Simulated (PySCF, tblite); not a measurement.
**C9H11Al: geometry, infrared bands and NMR shifts**

Wanted: the infrared bands and NMR shifts of C9H11Al (`C=[CH][Al]([CH3])[c]1ccccc1`), by calculation.

Programs: tblite 0.8.0 and PySCF 2.14.0, with density-fitted response routines of our own. Each step states its level of theory. These are calculated values for one molecule in the gas phase, unless marked as measured. Atoms are numbered from 0 throughout.

## Step 1: The molecule as given

21 atoms, charge 0, multiplicity 1; geometry from: force field or distance geometry start.

Bonds of the start (Å): C0–C1 1.34, C1–Al2 1.97, Al2–C3 1.98, Al2–C4 1.98, C4–C5 1.39, C5–C6 1.38, C6–C7 1.39, C7–C8 1.39, C8–C9 1.39, C9–C4 1.38, C0–H10 1.09, C0–H11 1.07, C1–H12 1.08, C3–H13 1.13, C3–H14 1.12, C3–H15 1.10, C5–H16 1.08, C6–H17 1.09, C7–H18 1.11, C8–H19 1.08, C9–H20 1.09.

## Step 2: Relaxing the molecule with GFN2-xTB

What the job is given:

```
{"job": {"kind": "relax", "xc": "GFN2-xTB", "basis": "xTB"}, "charge": 0, "multiplicity": 1}
C      3.474000     1.119000    -0.236300
C      2.670500     0.371000    -1.001300
Al     1.160700    -0.656500    -0.270300
C      1.510000    -2.446200     0.513100
C     -0.679800     0.054100    -0.174900
C     -1.262700     0.084600     1.086600
C     -2.540700     0.563400     1.290200
C     -3.238800     1.018800     0.176600
C     -2.666100     0.982200    -1.089800
C     -1.377100     0.501900    -1.280900
H      3.250500     1.172500     0.827900
H      4.301400     1.683500    -0.614400
H      2.929800     0.350100    -2.054600
H      0.932600    -3.250000    -0.029400
H      1.078800    -2.411500     1.544000
H      2.580600    -2.668000     0.593200
H     -0.689000    -0.267600     1.933700
H     -2.976900     0.571000     2.285100
H     -4.267900     1.401700     0.301800
H     -3.264600     1.353000    -1.910700
H     -0.934000     0.490000    -2.271300
```

The run is started by

```console
$ OMP_NUM_THREADS=1 python probes_run.py task.json out
```

One launch serves the whole session: the jobs run in the order shown.

Output:

```text
step      E/eV     max force
  0    -702.85708    1.096
  1    -702.92502    0.582
  2    -702.95384    0.401
  3    -702.97093    0.328
  4    -702.98370    0.275
  5    -702.99075    0.228
  6    -702.99625    0.216
  7    -703.00004    0.149
  8    -703.00337    0.206
  9    -703.00655    0.220
 10    -703.00928    0.142
 11    -703.01097    0.095
 12    -703.01182    0.066
 13    -703.01231    0.070
 14    -703.01267    0.040
 15    -703.01295    0.034
 16    -703.01320    0.047
 17    -703.01349    0.069
 18    -703.01378    0.065
 19    -703.01407    0.053
 20    -703.01436    0.054
 21    -703.01468    0.051
 22    -703.01503    0.059
 23    -703.01540    0.056
 24    -703.01577    0.061
 25    -703.01615    0.051
 26    -703.01657    0.051
 27    -703.01699    0.053
 28    -703.01736    0.037
 29    -703.01767    0.043
 30    -703.01797    0.040
 31    -703.01834    0.064
 32    -703.01881    0.084
 33    -703.01944    0.087
 34    -703.02023    0.080
 35    -703.02115    0.077
 36    -703.02211    0.081
 37    -703.02298    0.071
 38    -703.02373    0.069
 39    -703.02441    0.067
 40    -703.02506    0.084
 41    -703.02575    0.082
 42    -703.02662    0.087
 43    -703.02785    0.099
 44    -703.02976    0.162
 45    -703.03279    0.228
 46    -703.03684    0.243
 47    -703.04048    0.162
 48    -703.03785    0.296
 49    -703.04462    0.108
 50    -703.04596    0.083
 51    -703.04847    0.089
 52    -703.05011    0.096
 53    -703.05247    0.132
 54    -703.05488    0.130
 55    -703.05698    0.133
 56    -703.05921    0.158
 57    -703.06146    0.154
 58    -703.06524    0.127
 59    -703.06765    0.122
 60    -703.07025    0.160
 61    -703.07269    0.115
 62    -703.07392    0.080
 63    -703.07460    0.091
 64    -703.07503    0.061
 65    -703.07555    0.037
 66    -703.07600    0.042
 67    -703.07660    0.046
 68    -703.07709    0.054
 69    -703.07762    0.054
 70    -703.07832    0.063
 71    -703.07937    0.080
 72    -703.08056    0.090
 73    -703.08149    0.060
 74    -703.08207    0.059
 75    -703.08255    0.069
 76    -703.08315    0.068
 77    -703.08393    0.072
 78    -703.08491    0.078
 79    -703.08622    0.084
 80    -703.08809    0.088
 81    -703.09051    0.100
 82    -703.09285    0.102
 83    -703.09479    0.125
 84    -703.09681    0.130
 85    -703.09946    0.131
 86    -703.10280    0.172
 87    -703.10586    0.142
 88    -703.10749    0.147
 89    -703.11055    0.125
 90    -703.11291    0.119
 91    -703.11564    0.114
 92    -703.11864    0.092
 93    -703.12068    0.094
 94    -703.12202    0.090
 95    -703.12344    0.085
 96    -703.12524    0.097
 97    -703.12701    0.110
 98    -703.12882    0.112
 99    -703.13062    0.102
100    -703.13200    0.063
101    -703.13286    0.066
102    -703.13409    0.080
103    -703.13528    0.078
104    -703.13651    0.071
105    -703.13748    0.073
106    -703.13836    0.086
107    -703.13914    0.064
108    -703.14009    0.053
109    -703.14108    0.065
110    -703.14173    0.069
111    -703.14230    0.066
112    -703.14296    0.062
113    -703.14403    0.097
114    -703.14533    0.108
115    -703.14669    0.099
116    -703.14771    0.111
117    -703.14865    0.074
118    -703.14941    0.069
119    -703.15014    0.059
120    -703.15051    0.068
121    -703.15109    0.050
122    -703.15187    0.053
123    -703.15281    0.053
124    -703.15353    0.053
125    -703.15419    0.062
126    -703.15474    0.069
127    -703.15546    0.073
128    -703.15635    0.063
129    -703.15733    0.070
130    -703.15837    0.071
131    -703.15945    0.105
132    -703.16058    0.061
133    -703.16178    0.183
134    -703.16284    0.062
135    -703.16410    0.065
136    -703.16566    0.071
137    -703.16694    0.077
138    -703.16827    0.077
139    -703.16946    0.072
140    -703.17086    0.071
141    -703.17273    0.084
142    -703.17466    0.129
143    -703.17593    0.095
144    -703.17671    0.165
145    -703.17775    0.088
146    -703.17871    0.061
147    -703.17951    0.051
148    -703.18020    0.053
149    -703.18058    0.048
150    -703.18083    0.035
151    -703.18101    0.032
152    -703.18125    0.026
153    -703.18138    0.029
154    -703.18150    0.029
155    -703.18160    0.027
156    -703.18172    0.024
157    -703.18185    0.024
158    -703.18200    0.025
159    -703.18222    0.039
160    -703.18256    0.058
161    -703.18302    0.065
162    -703.18352    0.069
163    -703.18402    0.081
164    -703.18442    0.087
165    -703.18479    0.046
166    -703.18513    0.042
167    -703.18548    0.033
168    -703.18567    0.030
169    -703.18588    0.033
170    -703.18606    0.025
171    -703.18625    0.028
172    -703.18643    0.032
173    -703.18661    0.048
174    -703.18683    0.048
175    -703.18708    0.030
176    -703.18743    0.046
177    -703.18774    0.045
178    -703.18825    0.047
179    -703.18862    0.032
180    -703.18868    0.066
181    -703.18890    0.027
182    -703.18898    0.024
183    -703.18920    0.027
184    -703.18928    0.027
185    -703.18949    0.028
186    -703.18969    0.043
187    -703.18996    0.065
188    -703.19029    0.076
189    -703.19071    0.074
190    -703.19118    0.059
191    -703.19141    0.082
192    -703.19185    0.066
193    -703.19206    0.051
194    -703.19229    0.030
195    -703.19247    0.034
196    -703.19260    0.039
197    -703.19273    0.054
198    -703.19283    0.027
199    -703.19292    0.027
200    -703.19300    0.021
201    -703.19307    0.025
202    -703.19316    0.031
203    -703.19326    0.025
204    -703.19334    0.016
205    -703.19342    0.023
206    -703.19348    0.023
207    -703.19353    0.021
208    -703.19357    0.012
209    -703.19358    0.007
```

Along the way: (not every step is listed)

| step | energy from step 0 (eV) | largest force (eV/Å) |
| --- | --- | --- |
| 0 | 0.0000 | 1.0955 |
| 1 | -0.0679 | 0.5818 |
| 2 | -0.0968 | 0.4014 |
| 3 | -0.1138 | 0.3285 |
| 4 | -0.1266 | 0.2754 |
| 5 | -0.1337 | 0.2281 |
| 6 | -0.1392 | 0.2160 |
| 7 | -0.1430 | 0.1491 |
| 8 | -0.1463 | 0.2060 |
| 27 | -0.1599 | 0.0531 |
| 46 | -0.1798 | 0.2432 |
| 65 | -0.2185 | 0.0369 |
| 84 | -0.2397 | 0.1303 |
| 103 | -0.2782 | 0.0784 |
| 122 | -0.2948 | 0.0533 |
| 141 | -0.3157 | 0.0835 |
| 160 | -0.3255 | 0.0582 |
| 179 | -0.3315 | 0.0324 |
| 198 | -0.3357 | 0.0272 |
| 204 | -0.3363 | 0.0155 |
| 205 | -0.3363 | 0.0227 |
| 206 | -0.3364 | 0.0228 |
| 207 | -0.3365 | 0.0214 |
| 208 | -0.3365 | 0.0117 |
| 209 | -0.3365 | 0.0073 |

Distances of close pairs at the start and the end, largest changes first:

| bond | before (Å) | after (Å) | change (Å) |
| --- | --- | --- | --- |
| C3–H13 | 1.129 | 1.096 | -0.032 |
| C7–H18 | 1.105 | 1.081 | -0.024 |
| C3–H14 | 1.118 | 1.096 | -0.022 |
| C1–Al2 | 1.967 | 1.987 | +0.020 |
| Al2–C4 | 1.975 | 1.993 | +0.018 |
| C4–C9 | 1.382 | 1.398 | +0.016 |
| C0–H11 | 1.071 | 1.084 | +0.013 |
| C4–C5 | 1.390 | 1.399 | +0.009 |

The final coordinates are the input of the step that follows.

## Step 3: Harmonic vibrations with GFN2-xTB

What the job is given:

```
{"job": {"kind": "ir", "xc": "GFN2-xTB", "basis": "xTB"}, "charge": 0, "multiplicity": 1}
C      3.758250     0.297619    -1.110122
C      2.459771     0.601150    -1.087057
Al     1.180151    -0.418663     0.041060
C      1.715287    -1.954589     1.190679
C     -0.729886     0.150916     0.009138
C     -1.668451    -0.515361     0.804028
C     -3.000573    -0.142398     0.817413
C     -3.428262     0.913896     0.029533
C     -2.521179     1.591523    -0.768821
C     -1.190331     1.212575    -0.775933
H      4.157660    -0.514924    -0.518423
H      4.488461     0.830720    -1.707829
H      2.151895     1.439156    -1.718514
H      1.159552    -2.868179     0.949430
H      1.534647    -1.762406     2.254684
H      2.777786    -2.201494     1.094562
H     -1.335561    -1.342656     1.422325
H     -3.709026    -0.671153     1.440743
H     -4.468264     1.208310     0.037880
H     -2.856014     2.415853    -1.384142
H     -0.484835     1.747047    -1.402295
```

Output:

```text
mode    cm-1     km/mol
  1      21.2      0.01
  2      29.2      0.07
  3      60.9      0.07
  4      64.8      0.11
  5      87.5      0.34
  6     106.9      0.78
  7     156.8      5.85
  8     195.4     10.38
  9     197.6      0.59
 10     335.4     30.89
 11     349.8      0.46
 12     361.9      5.07
 13     398.3      5.06
 14     514.5      6.47
 15     551.8     72.59
 16     569.1    175.14
 17     584.6      0.31
 18     661.6      3.36
 19     669.4    153.47
 20     679.8    136.96
 21     716.3     11.36
 22     876.7      0.00
 23     893.9      0.10
 24     921.6     12.48
 25     923.3      0.07
 26     933.4      0.01
 27     967.1     11.84
 28     968.3      5.19
 29    1037.1     11.07
 30    1077.6      3.83
 31    1097.9     23.71
 32    1109.2      1.15
 33    1182.5      0.09
 34    1193.1      1.06
 35    1246.6      7.43
 36    1270.6      0.22
 37    1300.8      0.08
 38    1302.5      4.46
 39    1407.8      3.45
 40    1410.7      0.78
 41    1448.3      4.30
 42    1450.6      1.38
 43    1458.4      0.51
 44    1564.3      1.46
 45    1581.2      0.07
 46    1614.6     21.72
 47    2911.1     58.48
 48    2913.8     22.03
 49    2921.8     42.56
 50    2933.7     30.11
 51    3010.8     37.95
 52    3020.5    102.46
 53    3021.6     34.92
 54    3048.2     44.31
 55    3055.8      3.75
 56    3059.8    106.57
 57    3077.1     97.94
```

Which atoms move in the most intense modes:

| cm⁻¹ | km/mol | atoms |
| --- | --- | --- |
| 552 | 72.6 | H14 31 %, H13 28 %, C3 17 %, Al2 11 % |
| 569 | 175.1 | H15 29 %, C3 18 %, Al2 15 % |
| 669 | 153.5 | Al2 31 % |
| 680 | 137.0 | Al2 40 %, C3 22 % |
| 2911 | 58.5 | H12 91 % |
| 3020 | 102.5 | H11 90 % |
| 3060 | 106.6 | H17 49 %, H19 41 % |
| 3077 | 97.9 | H18 70 %, H17 11 %, H19 10 % |

## Step 4: NMR shieldings: PBE0/pcSseg-1

Same as in step 3 but for these lines:

```diff
@@ -1,2 +1,2 @@
-{"job": {"kind": "ir", "xc": "GFN2-xTB", "basis": "xTB"}, "charge": 0, "multiplicity": 1}
+{"job": {"kind": "nmr", "xc": "PBE0", "basis": "pcSseg-1"}, "charge": 0, "multiplicity": 1}
 C      3.758250     0.297619    -1.110122
```

Method: GIAO PBE0/pcSseg-1 NMR shielding, non-relativistic, gas phase.

Output:

```text
coarse grid: 18224 points
cycle   1  E = -591.2494623638  dE =  1.219e+00  |g| = 5.731e-01  |ddm| = 4.399e+00
cycle   2  E = -591.2320710282  dE =  1.739e-02  |g| = 6.376e-01  |ddm| = 1.248e+00
cycle   3  E = -591.3408274162  dE = -1.088e-01  |g| = 5.255e-02  |ddm| = 6.099e-01
cycle   4  E = -591.3409170824  dE = -8.967e-05  |g| = 4.813e-02  |ddm| = 8.865e-02
cycle   5  E = -591.3415653752  dE = -6.483e-04  |g| = 5.873e-03  |ddm| = 5.207e-02
cycle   6  E = -591.3415739429  dE = -8.568e-06  |g| = 1.756e-03  |ddm| = 7.449e-03
final grid: 171856 points
cycle   7  E = -591.3999145514  dE = -3.597e-05  |g| = 9.184e-03  |ddm| = 4.376e-02
cycle   8  E = -591.3999077559  dE =  6.796e-06  |g| = 1.059e-02  |ddm| = 1.845e-02
cycle   9  E = -591.3999370055  dE = -2.925e-05  |g| = 1.199e-03  |ddm| = 9.931e-03
cycle  10  E = -591.3999373775  dE = -3.721e-07  |g| = 3.957e-04  |ddm| = 1.645e-03
cycle  11  E = -591.3999374198  dE = -4.232e-08  |g| = 6.604e-05  |ddm| = 4.166e-04
cycle  12  E = -591.3999374206  dE = -7.090e-10  |g| = 3.787e-05  |ddm| = 7.308e-05
cycle  13  E = -591.3999374209  dE = -3.588e-10  |g| = 8.727e-06  |ddm| = 3.933e-05
converged SCF energy = -591.3999374209

GIAO shielding tensors (ppm)
atom      isotropic    diamagn.    paramagn.     s11        s22        s33       span
  0 C       34.729     252.097    -217.368    -96.274     37.947    162.512    258.786
  1 C       35.582     260.357    -224.775    -89.777     11.744    184.780    274.556
  2 Al     311.388     801.957    -490.569    257.603    334.453    342.107     84.505
  3 C      200.688     253.351     -52.662    188.405    198.792    214.868     26.462
  4 C       36.314     256.876    -220.562    -48.391    -36.770    194.103    242.494
  5 C       42.178     253.337    -211.159    -77.484     32.313    171.704    249.188
  6 C       54.335     253.456    -199.120    -59.389     44.887    177.508    236.897
  7 C       50.454     254.615    -204.161    -62.246     35.491    178.118    240.364
  8 C       54.199     253.421    -199.222    -59.451     44.550    177.498    236.948
  9 C       43.285     252.834    -209.549    -74.459     31.902    172.414    246.873
 10 H       24.972      31.363      -6.391     21.995     23.515     29.406      7.411
 11 H       24.588      27.462      -2.874     21.877     23.806     28.080      6.203
 12 H       24.176      32.522      -8.346     21.257     23.439     27.833      6.576
 13 H       31.502      31.591      -0.089     26.868     28.962     38.676     11.808
 14 H       31.546      31.539       0.006     26.985     28.866     38.785     11.800
 15 H       31.277      30.296       0.981     25.882     29.098     38.850     12.968
 16 H       23.616      34.418     -10.802     19.082     22.490     29.275     10.194
 17 H       24.039      29.937      -5.898     20.589     24.185     27.344      6.755
 18 H       23.991      28.461      -4.471     20.703     24.322     26.947      6.245
 19 H       24.008      30.047      -6.039     20.585     24.233     27.205      6.620
 20 H       23.414      34.299     -10.884     19.038     22.884     28.322      9.284
```

Wall time 57 s (1 thread of Arm Neoverse V1, shared host); peak memory 0.97 GiB.

Shifts follow as δ = σ(reference) − σ, with reference shieldings (ppm) from runs at the same level and on the same kind of geometry: ¹H TMS 31.72, ¹³C TMS 186.9, ²⁷Al AlH4- 490.0. The references are single molecules in the gas phase. Shifts against hydride references such as AlH4− lie on their own scale. Atoms listed in one row are averaged.

| atoms | environment | σ (ppm) | δ (ppm) |
| --- | --- | --- | --- |
| C0 | terminal =CH2 carbon | 34.7 | 152.2 |
| C1 | alkene CH | 35.6 | 151.3 |
| C4 | substituted aromatic carbon | 36.3 | 150.6 |
| C5, C9 | aromatic CH | 42.7 | 144.2 |
| C7 | aromatic CH | 50.5 | 136.5 |
| C6, C8 | aromatic CH | 54.3 | 132.7 |
| C3 | methyl carbon bonded to Al | 200.7 | -13.8 |
| H16, H20 | hydrogen on an aromatic CH | 23.52 | 8.20 |
| H18 | hydrogen on an aromatic CH | 23.99 | 7.73 |
| H17, H19 | hydrogen on an aromatic CH | 24.02 | 7.69 |
| H12 | hydrogen on an alkene CH | 24.18 | 7.54 |
| H11 | hydrogen on a terminal =CH2 carbon | 24.59 | 7.13 |
| H10 | hydrogen on a terminal =CH2 carbon | 24.97 | 6.74 |
| H13, H14, H15 | hydrogen on a methyl carbon bonded to Al | 31.44 | 0.28 |
| Al2 | aluminium bonded to 3 C | 311.4 | 178.6 |

Charges from the same density, by scheme (e):

| atoms | Mulliken | IAO | Hirshfeld | ESP fit |
| --- | --- | --- | --- | --- |
| C0 | -0.16 | -0.26 | -0.09 | -0.24 |
| C1 | -0.54 | -0.48 | -0.20 | -0.58 |
| Al2 | 1.03 | 0.97 | 0.54 | 0.97 |
| C3 | -0.73 | -0.79 | -0.28 | -0.70 |
| C4 | -0.41 | -0.33 | -0.16 | -0.43 |
| C5, C9 | -0.08 | -0.13 | -0.05 | -0.03 |
| C6, C8 | -0.06 | -0.16 | -0.05 | -0.13 |
| C7 | -0.09 | -0.14 | -0.04 | -0.13 |

Mayer bond orders: C0–C1 1.96, C1–Al2 0.86, Al2–C3 0.90, Al2–C4 0.84, C4–C5 1.39, C5–C6 1.44, C6–C7 1.43, C7–C8 1.42, C8–C9 1.44, C9–C4 1.40.

Ring of atoms C4, C5, C6, C7, C8, C9: NICS(0) -7.7, NICS(1) -11.2, NICS(1)zz -28.9 ppm (means of both faces).

## Step 5: What came out

| quantity | value |
| --- | --- |
| strongest single infrared mode (GFN2-xTB) | 569 cm⁻¹, 175 km/mol |
| zero-point energy (GFN2-xTB) | 100.8 kcal/mol |
| ¹³C shifts against TMS (PBE0/pcSseg-1, means over atoms taken as alike) | 152.2, 151.3, 150.6, 144.2, 136.5, 132.7, -13.8 ppm |
| ¹H shifts against TMS (PBE0/pcSseg-1, means over atoms taken as alike) | 8.20, 7.73, 7.69, 7.54, 7.13, 6.74, 0.28 ppm |
| ²⁷Al shifts against AlH4- (PBE0/pcSseg-1) | 178.6 ppm |

What this shows: Over 209 steps the energy fell by 0.337 eV; of the close pairs, C3–H13 changed most, 1.129 to 1.096 Å. All 57 modes are real, so the xTB geometry is a minimum. The strongest single mode, at 569 cm⁻¹, has its largest shares on H15, C3 and Al2 (the list is cut at 3 atoms). GFN2-xTB is a fitted tight-binding method: band positions and strengths are rough. Its intensities can rank the bands wrongly. C0 (terminal =CH2 carbon) lies farthest downfield among carbon, at 152.2 ppm; the olefinic region. At PBE0/pcSseg-1: Shielding is most anisotropic at C1 (span 275 ppm, paramagnetic term -225 ppm). NICS(1)zz of -29 ppm above the planar ring from C4 marks a diatropic (aromatic) ring current.
